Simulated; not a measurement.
# InSnTe2: one candidate of a structure search, part 2 of 3

Where does this trial cell of InSnTe2 go when cell and atoms are let free?

DFT PBE, scalar-relativistic, plane waves, PAW.

## Step 3: A loose first relaxation

input.yaml reads:

```yaml
crystal:
  lattice:
    - [-2.8648089, 2.8648089, 4.59170181]
    - [2.8648089, -2.8648089, 4.59170181]
    - [2.8648089, 2.8648089, -4.59170181]
  atoms:
    - { symbol: In, position: [0.5, 0.5, 0.0] }
    - { symbol: Sn, position: [0.0, 0.0, 0.0] }
    - { symbol: Te, position: [0.24355324, 0.24355324, 0.0] }
    - { symbol: Te, position: [0.75644676, 0.75644676, 0.0] }
basis:
  ecutwfc: 420
kpoints:
  mp_grid: { grid: [4, 4, 4] }
hamiltonian:
  xc: pbe
scf:
  occupations: { method: gaussian, width: 0.1 }
  lower_state_search: "off"
output:
  forces: true
  stress: true
  eigenvalues: true
relax:
  adjacent_minimum: "off"
  f_tol: 0.04
  max_steps: 70
  cell: { stress_tol: 0.4 }
```

Started as:

```
dft run input.yaml --threads 1 --pin off --max-ram 2560MiB --backend cpu --events-out ev --progress --plain --runs-dir out
```

Log:

```text
Warning: RAYON_NUM_THREADS=1 ignored (pool sized by the plan → 1); use --threads N
Engine: dft, x86_64-unknown-linux-gnu
Pseudopotentials: kind: paw
Pseudopotential: In, paw, valence charge 13, recommended cutoff 420 eV (normal), In.paw
Pseudopotential: Sn, paw, valence charge 14, recommended cutoff 420 eV (normal), Sn.paw
Pseudopotential: Te, paw, valence charge 16, recommended cutoff 420 eV (normal), Te.paw
Functional definition: PBE
  parameter kappa = 0.804
  parameter beta = 0.06672455060314922
  exchange = pbe_x(kappa = kappa, mu = beta*pi^2/3)
  correlation = pbe_c(beta = beta)
Crystal: 4 atoms, lattice volume = 150.739 Å³
Basis set: ecut = 420 eV, 2943 PW (Γ), exchange–correlation on 90×90×90 points (8 copies of the dense FFT grid, shifted against one another)
Bands: 36, of which v1, the nominal top of the filled ones, is band 30 counted from 1 (29 counted from 0)
Symmetry: 16 space group operations
Space group: I4/mmm (ITA 139), of the structure as read, at distance tolerance 5.3e-5 Å
k-points: 13 of 64
Non-local potential: In, projectors of the file, l = 0: 2, l = 1: 2, l = 2: 2, l = 3: 2
Non-local potential: Sn, projectors of the file, l = 0: 2, l = 1: 2, l = 2: 2, l = 3: 2
Non-local potential: Te, projectors of the file, l = 0: 2, l = 1: 2, l = 2: 2, l = 3: 2
PAW form: soft (Blöchl's): semilocal exchange-correlation on the pseudo side does not see the compensation charge
PAW one-centre angular grid: In, 590 points (default); XC on 64 Gauss nodes
PAW one-centre angular grid: Sn, 590 points (default); XC on 64 Gauss nodes
PAW one-centre angular grid: Te, 590 points (default); XC on 64 Gauss nodes
Initial density: superposition of atomic densities (neutral atoms: chi_scale 0, normalization atom), corrected by the library's trained network
Initial wavefunctions: pseudopotential atomic-orbital guess
Functional: x = pbe(κ = 0.804, μ = 0.2195149727645171), c = pbe(β = 0.06672455060314922)
SCF iter   1: F=—  HF=-25574.035385 eV  |F-HF|=—  |Δ(HF+E_count)|=         —  Δρ=3.18e-3  dr2=3.31e-2  ethr=1.77e-3  ⟨swp⟩=7.8  Hψ=2277  notcnv=0
preconditioner: auto → LDOS  [insulator: Δε(μ)=0.146 eV  Ē_g=12.114 eV  σ=0.100 eV  W_gap=0.70  n_scr=34 (ndim 8)  ℏωp=16.3 eV  f_vac=0.139  D(μ)=1.64/eV (n_scr^D=10)  ε∞_Penn≈2.8  β→1.0]
SCF iter   2: F=—  HF=-25574.035741 eV  |F-HF|=—  |Δ(HF+E_count)|=   3.56e-4  Δρ=2.58e-3  dr2=8.79e-3  ethr=5.60e-5  ⟨swp⟩=2.0  Hψ=889  notcnv=0  defer=21
SCF iter   3: F=—  HF=-25574.032937 eV  |F-HF|=—  |Δ(HF+E_count)|=   2.80e-3  Δρ=7.07e-4  dr2=9.80e-4  ethr=1.49e-5  ⟨swp⟩=2.0  Hψ=716  notcnv=0  defer=21
SCF iter   4: F=—  HF=-25574.032748 eV  |F-HF|=—  |Δ(HF+E_count)|=   1.89e-4  Δρ=1.57e-4  dr2=8.19e-5  ethr=1.66e-6  ⟨swp⟩=2.0  Hψ=700  notcnv=0  defer=21
SCF iter   5: F=—  HF=-25574.032773 eV  |F-HF|=—  |Δ(HF+E_count)|=   2.52e-5  Δρ=3.77e-5  dr2=2.77e-6  ethr=1.39e-7  ⟨swp⟩=2.0  Hψ=573  notcnv=0  defer=21
SCF iter   6: F=—  HF=-25574.032775 eV  |F-HF|=—  |Δ(HF+E_count)|=   1.24e-6  Δρ=1.93e-5  dr2=1.01e-6  ethr=4.69e-9  ⟨swp⟩=2.3  Hψ=846  notcnv=0  defer=21
SCF iter   7: F=-25574.032775 eV  HF=-25574.032774 eV  |F-HF|=1.82e-8  |Δ(HF+E_count)|=   1.58e-7  Δρ=4.00e-6  dr2=2.28e-8  ethr=1.69e-10  ⟨swp⟩=11.3  Hψ=2768  notcnv=0
SCF 1 converged in 7 iterations: F = -25574.032775 eV  dr2 = 2.28e-8
relax step   1: F+E_penalty+E_count = -25574.03277452 eV  Δ(F+E_penalty+E_count) = +0.000e0 eV  max|allowed force component| = 4.364e0 eV/Å  Δτ_max = 0.0000 Å  P = +25.198 GPa  Ω = 150.739 Å³  (7 SCF iters, dr2 threshold 1.00e-7 eV, accepted)
Crystal: 4 atoms, lattice volume = 158.244 Å³
Basis set: ecut = 420 eV, 3105 PW (Γ), exchange–correlation on 90×90×90 points (8 copies of the dense FFT grid, shifted against one another)
Initial density: handed on by an earlier stage of this run
Initial wavefunctions: those handed on with the density
iter 1 solved again at ethr=1.11e-4 eV; its pass at ethr=3.10e-3 eV (dr2=6.56e-2 eV) is discarded
SCF iter   1: F=—  HF=-25576.996570 eV  |F-HF|=—  |Δ(HF+E_count)|=         —  Δρ=5.36e-3  dr2=6.62e-2  ethr=1.11e-4  ⟨swp⟩=1.6  Hψ=2894  notcnv=0
preconditioner: auto → LDOS  [metal: Δε(μ)=0.036 eV  Ē_g=11.782 eV  σ=0.100 eV  W_gap=0.20  n_scr=34 (ndim 8)  ℏωp=15.9 eV  f_vac=0.129  D(μ)=3.49/eV (n_scr^D=14)  β→1.0]
SCF iter   2: F=—  HF=-25576.984884 eV  |F-HF|=—  |Δ(HF+E_count)|=   1.17e-2  Δρ=1.56e-3  dr2=3.46e-3  ethr=1.11e-4  ⟨swp⟩=2.0  Hψ=779  notcnv=0
SCF iter   3: F=—  HF=-25576.984609 eV  |F-HF|=—  |Δ(HF+E_count)|=   2.76e-4  Δρ=7.27e-4  dr2=8.74e-4  ethr=5.86e-6  ⟨swp⟩=2.0  Hψ=718  notcnv=0
SCF iter   4: F=—  HF=-25576.984328 eV  |F-HF|=—  |Δ(HF+E_count)|=   2.81e-4  Δρ=2.00e-4  dr2=1.35e-4  ethr=1.48e-6  ⟨swp⟩=2.0  Hψ=718  notcnv=0
SCF iter   5: F=—  HF=-25576.984355 eV  |F-HF|=—  |Δ(HF+E_count)|=   2.74e-5  Δρ=7.22e-5  dr2=1.76e-5  ethr=2.28e-7  ⟨swp⟩=2.1  Hψ=594  notcnv=0
SCF iter   6: F=—  HF=-25576.984356 eV  |F-HF|=—  |Δ(HF+E_count)|=   8.07e-7  Δρ=3.32e-5  dr2=2.59e-6  ethr=2.98e-8  ⟨swp⟩=2.0  Hψ=852  notcnv=0
SCF iter   7: F=—  HF=-25576.984356 eV  |F-HF|=—  |Δ(HF+E_count)|=   4.45e-7  Δρ=1.15e-5  dr2=5.69e-7  ethr=6.78e-10  ⟨swp⟩=9.1  Hψ=2311  notcnv=0
SCF iter   8: F=-25576.984356 eV  HF=-25576.984356 eV  |F-HF|=4.19e-9  |Δ(HF+E_count)|=   1.10e-7  Δρ=3.46e-6  dr2=3.16e-8  ethr=6.78e-10  ⟨swp⟩=5.8  Hψ=1656  notcnv=0
SCF 2 converged in 8 iterations: F = -25576.984356 eV  dr2 = 3.16e-8
relax step   2: F+E_penalty+E_count = -25576.98435555 eV  Δ(F+E_penalty+E_count) = -2.952e0 eV  max|allowed force component| = 9.606e-1 eV/Å  Δτ_max = 0.0586 Å  P = +15.746 GPa  Ω = 158.244 Å³  energy of the carried Pulay correction = -2.185e-3 eV  (8 SCF iters, dr2 threshold 4.00e-7 eV, accepted)
Crystal: 4 atoms, lattice volume = 166.808 Å³
Basis set: ecut = 420 eV, 3297 PW (Γ), exchange–correlation on 90×90×90 points (8 copies of the dense FFT grid, shifted against one another)
iter 1 solved again at ethr=2.23e-5 eV; its pass at ethr=3.10e-3 eV (dr2=1.31e-2 eV) is discarded
SCF iter   1: F=—  HF=-25578.616344 eV  |F-HF|=—  |Δ(HF+E_count)|=         —  Δρ=2.46e-3  dr2=1.37e-2  ethr=2.23e-5  ⟨swp⟩=2.0  Hψ=2908  notcnv=0
preconditioner: auto → LDOS  [metal: Δε(μ)=0.032 eV  Ē_g=11.408 eV  σ=0.100 eV  W_gap=0.18  n_scr=34 (ndim 8)  ℏωp=15.5 eV  f_vac=0.133  D(μ)=3.82/eV (n_scr^D=22)  β→1.0]
SCF iter   2: F=—  HF=-25578.614535 eV  |F-HF|=—  |Δ(HF+E_count)|=   1.81e-3  Δρ=1.16e-3  dr2=1.56e-3  ethr=2.23e-5  ⟨swp⟩=2.1  Hψ=726  notcnv=0
SCF iter   3: F=—  HF=-25578.614292 eV  |F-HF|=—  |Δ(HF+E_count)|=   2.43e-4  Δρ=4.39e-4  dr2=2.93e-4  ethr=2.65e-6  ⟨swp⟩=2.0  Hψ=715  notcnv=0
SCF iter   4: F=—  HF=-25578.614222 eV  |F-HF|=—  |Δ(HF+E_count)|=   6.95e-5  Δρ=7.76e-5  dr2=1.57e-5  ethr=4.96e-7  ⟨swp⟩=2.0  Hψ=700  notcnv=0
SCF iter   5: F=—  HF=-25578.614224 eV  |F-HF|=—  |Δ(HF+E_count)|=   1.88e-6  Δρ=2.32e-5  dr2=1.48e-6  ethr=2.66e-8  ⟨swp⟩=2.7  Hψ=805  notcnv=0
SCF iter   6: F=-25578.614224 eV  HF=-25578.614224 eV  |F-HF|=8.14e-8  |Δ(HF+E_count)|=   2.10e-7  Δρ=8.73e-6  dr2=1.56e-7  ethr=6.78e-10  ⟨swp⟩=8.3  Hψ=2136  notcnv=0
SCF 3 converged in 6 iterations: F = -25578.614224 eV  dr2 = 1.56e-7
relax step   3: F+E_penalty+E_count = -25578.61422412 eV  Δ(F+E_penalty+E_count) = -1.630e0 eV  max|allowed force component| = 1.748e-1 eV/Å  Δτ_max = 0.0067 Å  P = +9.194 GPa  Ω = 166.808 Å³  energy of the carried Pulay correction = -4.552e-3 eV  (6 SCF iters, dr2 threshold 4.00e-7 eV, accepted)
[... from here on, the SCF cycles and remarks between the steps are left out ...]
relax step   4: F+E_penalty+E_count = -25579.51128185 eV  Δ(F+E_penalty+E_count) = -8.971e-1 eV  max|allowed force component| = 1.493e-1 eV/Å  Δτ_max = 0.0072 Å  P = +4.438 GPa  Ω = 175.958 Å³  energy of the carried Pulay correction = -6.946e-3 eV  (7 SCF iters, dr2 threshold 4.00e-7 eV, accepted)
relax step   5: F+E_penalty+E_count = -25579.86586473 eV  Δ(F+E_penalty+E_count) = -3.546e-1 eV  max|allowed force component| = 5.070e-2 eV/Å  Δτ_max = 0.0407 Å  P = +0.747 GPa  Ω = 183.975 Å³  energy of the carried Pulay correction = -8.936e-3 eV  (6 SCF iters, dr2 threshold 4.00e-7 eV, accepted)
relax step   6: F+E_penalty+E_count = -25579.90431942 eV  Δ(F+E_penalty+E_count) = -3.845e-2 eV  max|allowed force component| = 1.009e-1 eV/Å  Δτ_max = 0.0125 Å  P = +0.081 GPa  Ω = 182.167 Å³  energy of the carried Pulay correction = -8.496e-3 eV  (6 SCF iters, dr2 threshold 4.00e-7 eV, accepted)
relax step   7: F+E_penalty+E_count = -25580.01574233 eV  Δ(F+E_penalty+E_count) = -1.114e-1 eV  max|allowed force component| = 1.017e-1 eV/Å  Δτ_max = 0.0129 Å  P = -0.223 GPa  Ω = 173.098 Å³  energy of the carried Pulay correction = -6.212e-3 eV  (7 SCF iters, dr2 threshold 4.00e-7 eV, accepted)
relax step   8: F+E_penalty+E_count = -25580.30431204 eV  Δ(F+E_penalty+E_count) = -2.886e-1 eV  max|allowed force component| = 3.672e-2 eV/Å  Δτ_max = 0.0164 Å  P = -0.739 GPa  Ω = 158.285 Å³  energy of the carried Pulay correction = -2.197e-3 eV  (7 SCF iters, dr2 threshold 4.00e-7 eV, accepted)
relax step   9: F+E_penalty+E_count = -25580.79650836 eV  Δ(F+E_penalty+E_count) = -4.922e-1 eV  max|allowed force component| = 4.739e-1 eV/Å  Δτ_max = 0.0197 Å  P = -1.367 GPa  Ω = 144.883 Å³  energy of the carried Pulay correction = +1.782e-3 eV  (7 SCF iters, dr2 threshold 4.00e-7 eV, accepted)
relax step  10: F+E_penalty+E_count = -25581.31038121 eV  Δ(F+E_penalty+E_count) = -5.139e-1 eV  max|allowed force component| = 6.439e-1 eV/Å  Δτ_max = 0.0043 Å  P = -0.731 GPa  Ω = 130.846 Å³  energy of the carried Pulay correction = +6.356e-3 eV  (8 SCF iters, dr2 threshold 4.00e-7 eV, accepted)
relax step  11: F+E_penalty+E_count = -25581.68855480 eV  Δ(F+E_penalty+E_count) = -3.782e-1 eV  max|allowed force component| = 3.326e-1 eV/Å  Δτ_max = 0.0298 Å  P = +1.726 GPa  Ω = 117.988 Å³  energy of the carried Pulay correction = +1.097e-2 eV  (7 SCF iters, dr2 threshold 4.00e-7 eV, accepted)
relax step  12: F+E_penalty+E_count = -25581.72021888 eV  Δ(F+E_penalty+E_count) = -3.166e-2 eV  max|allowed force component| = 5.314e-2 eV/Å  Δτ_max = 0.0244 Å  P = -1.018 GPa  Ω = 121.010 Å³  energy of the carried Pulay correction = +9.844e-3 eV  (6 SCF iters, dr2 threshold 4.00e-7 eV, accepted)
relax step  13: F+E_penalty+E_count = -25581.73006318 eV  Δ(F+E_penalty+E_count) = -9.844e-3 eV  max|allowed force component| = 1.293e-2 eV/Å  Δτ_max = 0.0081 Å  P = -0.035 GPa  Ω = 119.630 Å³  energy of the carried Pulay correction = +1.035e-2 eV  (5 SCF iters, dr2 threshold 4.00e-7 eV, accepted)
relax step  14: F+E_penalty+E_count = -25581.95994953 eV  Δ(F+E_penalty+E_count) = -2.299e-1 eV  max|allowed force component| = 2.445e-3 eV/Å  Δτ_max = 0.0000 Å  P = +2.427 GPa  Ω = 119.630 Å³  stress off target by 7.07e0 GPa  SCF on the basis re-selected at this cell (its energy is not comparable with the rows above)  (6 SCF iters)
relax step  15: F+E_penalty+E_count = -25582.07461636 eV  Δ(F+E_penalty+E_count) = -1.147e-1 eV  max|allowed force component| = 1.861e-2 eV/Å  Δτ_max = 0.0133 Å  P = +1.427 GPa  Ω = 122.397 Å³  energy of the carried Pulay correction = -5.914e-4 eV  (5 SCF iters, dr2 threshold 4.00e-7 eV, accepted)
relax step  16: F+E_penalty+E_count = -25582.10869335 eV  Δ(F+E_penalty+E_count) = -3.408e-2 eV  max|allowed force component| = 5.419e-3 eV/Å  Δτ_max = 0.0081 Å  P = -0.184 GPa  Ω = 127.404 Å³  energy of the carried Pulay correction = -1.552e-3 eV  (5 SCF iters, dr2 threshold 4.00e-7 eV, accepted)
relax step  17: F+E_penalty+E_count = -25582.11089505 eV  Δ(F+E_penalty+E_count) = -2.202e-3 eV  max|allowed force component| = 1.001e-2 eV/Å  Δτ_max = 0.0015 Å  P = +0.280 GPa  Ω = 126.504 Å³  energy of the carried Pulay correction = -1.410e-3 eV  (5 SCF iters, dr2 threshold 4.00e-7 eV, accepted)
Basis set: ecut = 420 eV, 2469 PW (Γ), exchange–correlation on 100×100×100 points (8 copies of the dense FFT grid, shifted against one another)
iter 1 solved again at ethr=3.06e-7 eV; its pass at ethr=3.10e-3 eV (dr2=1.81e-4 eV) is discarded
SCF iter   1: F=—  HF=-25582.111143 eV  |F-HF|=—  |Δ(HF+E_count)|=         —  Δρ=2.39e-4  dr2=2.67e-6  ethr=3.06e-7  ⟨swp⟩=3.2  Hψ=3227  notcnv=0
preconditioner: auto → Kerker (q_TF=auto, 2.403 Å⁻¹)  [metal: Δε(μ)=0.063 eV  Ē_g=11.169 eV  σ=0.100 eV  W_gap=0.34  n_scr=32 (ndim 8)  ℏωp=17.8 eV  f_vac=0.008  D(μ)=2.50/eV (n_scr^D=10)]
SCF iter   2: F=—  HF=-25582.111841 eV  |F-HF|=—  |Δ(HF+E_count)|=   6.97e-4  Δρ=1.21e-4  dr2=6.76e-7  ethr=4.52e-9  ⟨swp⟩=2.8  Hψ=888  notcnv=0
SCF iter   3: F=—  HF=-25582.112086 eV  |F-HF|=—  |Δ(HF+E_count)|=   2.45e-4  Δρ=1.39e-5  dr2=4.03e-8  ethr=1.15e-9  ⟨swp⟩=2.0  Hψ=650  notcnv=0
SCF iter   4: F=—  HF=-25582.112088 eV  |F-HF|=—  |Δ(HF+E_count)|=   2.83e-6  Δρ=2.13e-6  dr2=7.79e-9  ethr=6.83e-11  ⟨swp⟩=2.0  Hψ=589  notcnv=0
SCF iter   5: F=-25582.112088 eV  HF=-25582.112088 eV  |F-HF|=8.66e-10  |Δ(HF+E_count)|=   4.46e-8  Δρ=5.72e-7  dr2=4.51e-10  ethr=4.34e-12  ⟨swp⟩=6.8  Hψ=1931  notcnv=0
SCF 18 converged in 5 iterations: F = -25582.112088 eV  dr2 = 4.51e-10
relax step  18: F+E_penalty+E_count = -25582.11208841 eV  Δ(F+E_penalty+E_count) = -1.193e-3 eV  max|allowed force component| = 1.006e-2 eV/Å  Δτ_max = 0.0000 Å  P = +0.275 GPa  Ω = 126.504 Å³  stress off target by 3.69e-1 GPa  SCF on the basis re-selected at this cell (its energy is not comparable with the rows above)  (5 SCF iters)
basis re-selected at this cell: Δ(F+E_penalty+E_count) = -1.193e-3 eV, ΔP = -0.005 GPa vs the last step (what re-selecting the basis moved, of the pressure what is left beyond the Pulay correction that the steps carried, after the strain that the cell walked since its last selection, with what the two solves' SCF thresholds leave and, on support functions, any second-order correction that the steps lacked; it is no measure of the basis error at this ecutwfc). The dense FFT grid was sized anew with the basis: this SCF ran on 50×50×50 points, the steps before it on 48×48×48, so part of this shift can come from that change (see relax.cell in the input reference). This SCF's stress stands 3.69e-1 GPa from its target on what of the cell is left free (relax.cell.stress_tol is 4.00e-1 GPa) and its largest allowed force component is 1.01e-2 eV/Å (relax.f_tol is 4.00e-2 eV/Å): within both
SCF converged after 5 iterations
Free energy (F): -25582.112088 eV
Harris-Foulkes:  -25582.112088 eV  (|F-HF|=8.66e-10)
Internal energy: -25582.099579 eV  (E = F + TS)
E sigma→0 (E₀):  -25582.105833 eV
Entropy (-TS):   -0.012510 eV (-3.127 meV/atom)
Fermi energy:    9.064370 eV
--- Per-component energies (eV) ---
  E_band       = -668.808155
  E_kinetic    = 786.667507
  E_local      = -4633.907229  (includes V_loc(G=0)·N_el)
  E_nonlocal   = -287.343582
  E_hartree    = 2640.204515
  E_xc         = -846.313175
  E_vxc        = -402.997231  (∫ρ·V_xc dr)
  E_paw        = -17611.535184  (= ΣΔE_a)
  E_vpaw       = -1411.636909  (= ΣTr[D̂ρ^β])
  E_aug_tail   = -0.000339  (compensation charges beyond the density's cutoff)
  E_ewald      = -5629.872091
  E_smearing   = -0.012510  (= −TS)
  E_closure    = 0.000000  (closes the sum)
  Σ components = -25582.112088   (vs F -25582.112088, Δ=0.00e0)
--- Forces (eV/Å), atoms counted from 1 ---
  atom   1  In     0.00000000     0.00000000     0.00000000
  atom   2  Sn     0.00000000     0.00000000     0.00000000
  atom   3  Te     0.00000000     0.00000000     0.01006308
  atom   4  Te     0.00000000    -0.00000000    -0.01006308
  max |Σ_I F_I| component: 1.30e-18 eV/Å
--- Stress (GPa, compression-positive) ---
        0.368787       0.000000       0.000000
        0.000000       0.368787      -0.000000
        0.000000      -0.000000       0.086204
  P = ⅓ Tr σ = 0.2746 GPa (2.746 kbar)
--- Band table (eV; the first three rows and the last of 13) ---
  k-point 0: bands = ["-28.4691", "-28.4375", "-28.3968", "-28.3557", "-28.3182", "-28.3182", "-28.3003", "-28.3003", "-28.2966", "-28.2563", "-12.3560", "-12.3123", "-12.3123", "-12.2596", "-12.2437", "-5.3623", "-5.2760", "-5.2760", "-5.2439", "-5.2419", "-4.2147", "-0.1892", "1.0076", "3.9376", "5.0165", "5.0165", "6.2725", "8.6056", "8.6056", "10.7748", "10.9992", "10.9992", "11.7474", "11.9990", "13.3436", "13.4397"]
  k-point 1: bands = ["-28.4429", "-28.4266", "-28.4062", "-28.3868", "-28.3191", "-28.3101", "-28.3088", "-28.2996", "-28.2842", "-28.2638", "-12.3524", "-12.3135", "-12.3132", "-12.2592", "-12.2356", "-5.3408", "-5.2817", "-5.2813", "-5.2798", "-5.2240", "-3.4472", "-1.4364", "1.8074", "4.0430", "4.4559", "4.6612", "6.4220", "7.1752", "8.2247", "9.1030", "11.0506", "11.6198", "11.6243", "12.9816", "13.3581", "14.3082"]
  k-point 2: bands = ["-28.4203", "-28.4203", "-28.4157", "-28.4157", "-28.3201", "-28.3201", "-28.2988", "-28.2988", "-28.2688", "-28.2687", "-12.3504", "-12.3146", "-12.3146", "-12.2640", "-12.2281", "-5.3218", "-5.3149", "-5.2835", "-5.2829", "-5.2019", "-2.2332", "-2.2164", "2.6932", "3.2196", "3.3477", "4.8586", "5.7882", "6.2641", "6.7603", "8.5442", "10.8062", "11.3970", "12.3983", "12.8263", "14.1663", "14.4256"]
  k-point 12: bands = ["-28.4691", "-28.4375", "-28.3968", "-28.3557", "-28.3182", "-28.3182", "-28.3003", "-28.3003", "-28.2965", "-28.2564", "-12.3555", "-12.3123", "-12.3123", "-12.2596", "-12.2437", "-5.3493", "-5.2757", "-5.2757", "-5.2439", "-5.2419", "-4.1794", "-0.3361", "0.5024", "4.9268", "4.9268", "6.3970", "7.2164", "7.8165", "8.6979", "9.0256", "9.0256", "10.9882", "10.9882", "11.4882", "14.3758", "14.3758"]
--- Relaxed structure (16 steps of the walk, 16 accepted, 2 SCFs on fresh bases) ---
  F+E_penalty+E_count = -25582.11208841 eV   max|allowed force component| = 1.006e-2 eV/Å   (the final SCF, on the basis selected at the relaxed cell)
  cell:  # Å, volume = 126.5043 Å³
    - [-2.211642746414275, 2.211642746414275, 6.465694570265061]
    - [2.211642746414275, -2.211642746414275, 6.465694570265061]
    - [2.211642746414275, 2.211642746414275, -6.465694570265061]
  atoms:
    - { symbol: In, position: [0.5, 0.5, 2.0989023736682322e-33] }
    - { symbol: Sn, position: [-5.784990908609299e-19, -5.784990908609318e-19, -2.2862079541328472e-33] }
    - { symbol: Te, position: [0.24351429333757854, 0.24351429333757854, 1.7906018626569863e-33] }
    - { symbol: Te, position: [0.7564857066624214, 0.7564857066624214, 3.356507639453317e-33] }
```

It took 30 s on 1 thread of AMD EPYC 9R45 (Zen 5), shared host; peak memory 0.56 GiB.

Step by step:

| step | E - E(step 1) (eV/cell) | largest force component (eV/Å) | pressure (GPa) | volume (Å³) |
| --- | --- | --- | --- | --- |
| 1 | 0.0000 | 4.3642 | 25.20 | 150.74 |
| 2 | -2.9516 | 0.9606 | 15.75 | 158.24 |
| 3 | -4.5814 | 0.1748 | 9.19 | 166.81 |
| 4 | -5.4785 | 0.1493 | 4.44 | 175.96 |
| 5 | -5.8331 | 0.0507 | 0.75 | 183.98 |
| 6 | -5.8715 | 0.1009 | 0.08 | 182.17 |
| 7 | -5.9830 | 0.1017 | -0.22 | 173.10 |
| 8 | -6.2715 | 0.0367 | -0.74 | 158.28 |
| 9 | -6.7637 | 0.4739 | -1.37 | 144.88 |
| 10 | -7.2776 | 0.6439 | -0.73 | 130.85 |
| 11 | -7.6558 | 0.3326 | 1.73 | 117.99 |
| 12 | -7.6874 | 0.0531 | -1.02 | 121.01 |
| 13 | -7.6973 | 0.0129 | -0.03 | 119.63 |
| 14 | -7.9272 | 0.0024 | 2.43 | 119.63 |
| 15 | -8.0418 | 0.0186 | 1.43 | 122.40 |
| 16 | -8.0759 | 0.0054 | -0.18 | 127.40 |
| 17 | -8.0781 | 0.0100 | 0.28 | 126.50 |
| 18 | -8.0793 | 0.0101 | 0.27 | 126.50 |

Step 1 is the start. Steps 14, 18 each repeat the geometry before them on a plane-wave basis chosen anew, so the energy can jump there without any move.

Lengths and angles in the start's conventional setting:

|  | before | after | change |
| --- | --- | --- | --- |
| a (Å) | 5.730 | 4.423 | -22.8 % |
| b (Å) | 5.730 | 4.423 | -22.8 % |
| c (Å) | 9.183 | 12.931 | +40.8 % |
| volume (Å³/atom) | 37.68 | 31.63 | -16.1 % |
| shortest distance (Å) | 2.237 | 3.128 | +39.8 % |
| space group (0.01 Å) | I4/mmm | I4/mmm | same |

The run keeps the 16 symmetry operations of the start, so it could not have lowered the symmetry.

## Step 4: Coarse relaxation, continued

The end of the coarse run is made exact in the group found at a tolerance of 0.06 Å and reduced to its primitive cell.

input.yaml reads:

```yaml
crystal:
  lattice:
    - [-2.2116427464, 2.2116427464, 6.4656945703]
    - [2.2116427464, -2.2116427464, 6.4656945703]
    - [2.2116427464, 2.2116427464, -6.4656945703]
  atoms:
    - { symbol: In, position: [0.5, 0.5, 0.0] }
    - { symbol: Sn, position: [0.0, 0.0, 0.0] }
    - { symbol: Te, position: [0.2435142933, 0.2435142933, 0.0] }
    - { symbol: Te, position: [0.7564857067, 0.7564857067, 0.0] }
basis:
  ecutwfc: 420
kpoints:
  mp_grid: { grid: [6, 6, 6] }
hamiltonian:
  xc: pbe
scf:
  occupations: { method: gaussian, width: 0.1 }
  lower_state_search: "off"
output:
  forces: true
  stress: true
  eigenvalues: true
relax:
  adjacent_minimum: "off"
  f_tol: 0.04
  max_steps: 70
  cell: { stress_tol: 0.4 }
```

Started as:

```
dft run input.yaml --threads 1 --pin off --max-ram 2560MiB --backend cpu --events-out ev --progress --plain --runs-dir out
```

Log (excerpt; [...] marks lines left out):

```text
[...]
relax step   4: F+E_penalty+E_count = -25582.04550988 eV  Δ(F+E_penalty+E_count) = +6.131e-6 eV  max|allowed force component| = 3.475e-2 eV/Å  Δτ_max = 0.0000 Å  P = +0.004 GPa  Ω = 126.398 Å³  stress off target by 1.72e-1 GPa  SCF on the basis re-selected at this cell (its energy is not [...]
SCF converged after 5 iterations
Free energy (F): -25582.045510 eV
[...]
E sigma→0 (E₀):  -25582.036476 eV
[...]
    - [2.2349410957618314, -2.2349410957618314, 6.326277813016494]
    - [2.2349410957618314, 2.2349410957618314, -6.326277813016494]
  atoms:
    - { symbol: In, position: [0.5, 0.5, -7.717418828816011e-35] }
    - { symbol: Sn, position: [-6.707413477065613e-20, -6.707413477065613e-20, 4.464623666267918e-36] }
    - { symbol: Te, position: [0.24669168062531588, 0.24669168062531588, -3.8494750950154666e-35] }
    - { symbol: Te, position: [0.7533083193746842, 0.7533083193746842, -1.1381265480730022e-34] }
```

It took 11 s on 1 thread of AMD EPYC 9R45 (Zen 5), shared host; peak memory 0.53 GiB.

(Continued in part 3 of 3.)
